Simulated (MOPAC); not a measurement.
**ZnH2O2 (SMILES [OH][Zn][OH]): MNDOD**

What is the vertical ionisation energy of ZnH2O2 at MNDOD? 

Program for the calculation: MOPAC 23.2.5.

10 further runs of the same task are left out: 10 set aside as unsound or not needed.

## 1. The molecule

The species is ZnH2O2 (5 atoms), meant as a singlet with charge 0. SMILES: `[OH][Zn][OH]`. Geometry: optimised at MNDOD.

Bond lengths: O1–Zn2 1.792 Å, Zn2–O3 1.792 Å, O1–H4 0.929 Å, O3–H5 0.929 Å. Angles: O1–Zn2–O3 159.5°, Zn2–O1–H4 129.7°, Zn2–O3–H5 129.7°.

## 2. The harmonic vibrations at MNDOD

The input, calc.mop:

```
MNDOD SINGLET FORCE THERMO THREADS=1 AUX(PRECISION=6)
H2O2Zn, MNDOD

O     -0.747145 +1    -0.390305 +1    -1.596070 +1
Zn     0.014074 +1    -0.049074 +1    -0.009741 +1
O      0.892363 +1    -0.331840 +1     1.526815 +1
H     -1.530501 +1    -0.052470 +1    -1.964006 +1
H      1.511857 +1     0.204808 +1     1.964320 +1
```

Started as:

```sh
$ mopac calc.mop
```

calc.out:

```text
MOPAC v23.2.5
MNDOD CALCULATION RESULTS
[...]
           Empirical Formula: H2 O2 Zn  =     5 atoms
      MOLECULAR POINT GROUP   :   C2
[...]
 DIPOLE           X         Y         Z       TOTAL
 POINT-CHG.     0.269    -1.493     0.000     1.517
 HYBRID         0.108    -0.599     0.000     0.608
 SUM            0.377    -2.091     0.000     2.125
          GRADIENT NORM =   0.04803
[...]
          ZERO POINT ENERGY      16.373 KCAL/MOL
[...]
 FREQUENCY            88.79         O 1 -- Zn2         +49.1% (395.9%)      0.2%
[...]
 FREQUENCY           197.99         Zn2 -- O 3         +28.6% ( 82.0%)      0.6%
[...]
 FREQUENCY           768.57         O 1 -- H 4         +33.0% ( 69.2%)     22.6%
[...]
 FREQUENCY           834.24         Zn2 -- O 3         +28.1% ( 62.8%)     94.1%
[...]
 FREQUENCY          4142.26         O 3 -- H 5         +49.8% ( 70.7%)     99.9%
[...]
 FREQUENCY          4142.57         O 1 -- H 4         +49.8% ( 70.7%)     99.9%
[...]
   TEMP. (K)   PARTITION FUNCTION   H.O.F.    ENTHALPY  HEAT CAPACITY ENTROPY
                                   KCAL/MOL   CAL/MOLE    CAL/K/MOL  CAL/K/MOL
 298.00  VIB.     0.8068D+01                  1492.6548     9.3034     9.1582
         ROT.     0.7003D+04                   888.3052     2.9809    20.5764
         INT.     0.5651D+05                  2380.9600    12.2843    29.7346
         TRA.     0.9581D+27                  1480.5087     4.9681    39.6977
         TOT.                      -70.592    3861.4687    17.2524    69.4323
 200.00  VIB.     0.3475D+01                   687.7724     6.9592     5.9142
         ROT.     0.3851D+04                   596.1780     2.9809    19.3877
[...]
           FORCE CONSTANT IN CARTESIAN COORDINATES (Millidynes/A)
    ATOM   CHEMICAL       X               Y               Z
   NUMBER   SYMBOL  FORCE CONSTANT  FORCE CONSTANT  FORCE CONSTANT
      1       O        7.093621        3.524129        2.194003
      2      Zn        6.941367        0.578594        0.199813
      3       O        9.225278        1.392382        2.194094
      4       H        4.305893        3.439562        2.146911
      5       H        6.577991        1.167374        2.147001
[...]
 * JOB ENDED NORMALLY *
[...]
```

Wall time 0.06 s (1 thread of Intel Xeon 6975P-C (Granite Rapids), shared host).

## 3. The doublet cation: the energy at MNDOD

The input, calc.mop:

```
MNDOD CHARGE=1 DISP 1SCF DOUBLET UHF AUX(PRECISION=9) THREADS=1
H2O2Zn energy

O -0.747145 1 -0.390305 1 -1.596070 1
Zn 0.014074 1 -0.049074 1 -0.009741 1
O 0.892363 1 -0.331840 1 1.526815 1
H -1.530501 1 -0.052470 1 -1.964006 1
H 1.511857 1 0.204808 1 1.964320 1
```

Started as:

```sh
$ mopac calc.mop
```

calc.out, shortened:

```text
MOPAC v23.2.5
MNDOD CALCULATION RESULTS
[...]
           Empirical Formula: H2 O2 Zn  =     5 atoms
      MOLECULAR POINT GROUP   :   C2
[...]
     SCF FIELD WAS ACHIEVED
[...]
                              SUM =        172.53779 KCAL/MOL = FINAL HEAT OF FORMATION
          TOTAL ENERGY            =       -690.58864 EV
          ELECTRONIC ENERGY       =      -1204.73978 EV
          CORE-CORE REPULSION     =        514.15115 EV
          COSMO AREA              =         78.70 SQUARE ANGSTROMS
          COSMO VOLUME            =         54.10 CUBIC ANGSTROMS
          IONIZATION POTENTIAL    =         17.095064 EV
          ALPHA SOMO LUMO (EV)    =        -17.203 -6.890
          BETA  SOMO LUMO (EV)    =        -17.095 -9.669
          NO. OF ALPHA ELECTRONS  =          8
          NO. OF BETA  ELECTRONS  =          7
          MOLECULAR WEIGHT        =         99.3946         POINT GROUP:  C2
[...]
                             CARTESIAN COORDINATES
   1    O       -0.747145000    -0.390305000    -1.596070000
   2   Zn        0.014074000    -0.049074000    -0.009741000
   3    O        0.892363000    -0.331840000     1.526815000
   4    H       -1.530501000    -0.052470000    -1.964006000
   5    H        1.511857000     0.204808000     1.964320000
           Empirical Formula: H2 O2 Zn  =     5 atoms
      MOLECULAR POINT GROUP   :   C2
[...]
              NET ATOMIC CHARGES AND DIPOLE CONTRIBUTIONS
  ATOM NO.   TYPE          CHARGE      No. of ELECS.   s-Pop       p-Pop
    1          O          -0.316663        6.3167     1.74913     4.56753
    2         Zn           0.682163        1.3178     0.59163     0.72621
    3          O           0.102684        5.8973     1.76886     4.12846
    4          H           0.250652        0.7493     0.74935
    5          H           0.281164        0.7188     0.71884
 DIPOLE           X         Y         Z       TOTAL
 POINT-CHG.     1.666     1.189     3.521     4.073
 HYBRID         0.674     0.619     0.660     1.128
 SUM            2.340     1.807     4.181     5.121
[...]
                    (S**2)  =    0.756208
[...]
 * JOB ENDED NORMALLY *
[...]
```

Wall time 0.04 s (1 thread of Intel Xeon 6975P-C (Granite Rapids), shared host).

## 4. What came out

Level: MNDOD.

| quantity | value |
| --- | --- |
| run 2, MNDOD: heat of formation | -70.6 kcal/mol |
| run 2, MNDOD: lowest harmonic wavenumber | 89 cm⁻¹ |
| run 2, MNDOD: highest harmonic wavenumber | 4143 cm⁻¹ |
| run 2, MNDOD: zero-point energy | 68.5 kJ/mol |
| doublet cation: total energy | -25.37866 Eh |
| doublet cation: HOMO energy (over α and β) | -17.09 eV |
| doublet cation: LUMO energy (over α and β) | -9.67 eV |
| doublet cation: heat of formation | 172.5 kcal/mol |
| doublet cation: ⟨S²⟩ | 0.756 |
| vertical ionisation energy (to the doublet cation) | 10.543 eV |

The vertical ionisation energy comes to 10.54 eV (243 kcal/mol). All 9 modes (run 2, MNDOD) are real, so the shape is a minimum at this level.
